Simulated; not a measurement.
What does this script print? It uses the Python package of the program (0.2.0).

Contents of `input.yaml`:
```yaml
crystal:
  periodic: [false, false, false]
  atoms:
    - { symbol: C, position_ang: [0.5031, 0.8087, -0.6788] }
    - { symbol: C, position_ang: [-0.0817, -0.3838, -0.0374] }
    - { symbol: "N", position_ang: [0.6236, -1.4292, 0.0232] }
    - { symbol: Se, position_ang: [-1.7855, -0.383, 0.6906] }
    - { symbol: H, position_ang: [1.3649, 1.1924, -0.1716] }
    - { symbol: H, position_ang: [-0.3053, 1.6782, -0.6685] }
    - { symbol: H, position_ang: [0.7405, 0.6376, -1.7439] }
    - { symbol: H, position_ang: [0.3472, -2.2741, 0.4775] }
    - { symbol: H, position_ang: [-1.3183, 0.107, 2.092] }
basis:
  gaussian: { orbitals: def2-SVP }
correlation:
  method: mp2
accuracy: medium
scf:
  lower_state_search: "off"
```

`run_deck.py`:
```python
'''C2H5NSe through the session interface.'''

import dft as az

session = az.Session.from_deck('input.yaml')
r = session.plan(threads=1).execute().report

print('reference energy %16.6f eV' % r['reference_energy_ev'])
print('total energy     %16.6f eV' % r['free_energy_ev'])
print('occupied orbitals outside the frozen core (up, down):', r['n_occupied'], ' frozen:', r['n_frozen'], ' virtual:', r['n_virtual'])
symbols = ['C', 'C', 'N', 'Se', 'H', 'H', 'H', 'H', 'H']
parts = r['correlation']
for name in ('random_phase', 'coupled_cluster', 'perturbative'):
    if name in parts:
        print(f'{name:16s} {parts[name]["energy"]["hartree"]:12.7f} Ha')
if 'second_order' in parts:
    pair = parts['second_order']
    print(f'MP2 same spin {pair["same_spin"]["hartree"]:.7f} Ha, opposite spin {pair["opposite_spin"]["hartree"]:.7f} Ha')
```

Running `python run_deck.py` prints:
```text
reference energy    -68912.610826 eV
total energy        -68931.075554 eV
occupied orbitals outside the frozen core (up, down): [17, 17]  frozen: 12  virtual: [70, 70]
MP2 same spin -0.1806671 Ha, opposite spin -0.4978991 Ha
```

Reading the output:
- The settings weren't tested for convergence.
- The geometry is a force-field or estimated start, not a minimum of this method, and the basis set is short of its limit.
- Run time: 2.5 s on 1 thread of Arm Neoverse N1 (shared host), peak memory 0.21 GiB.
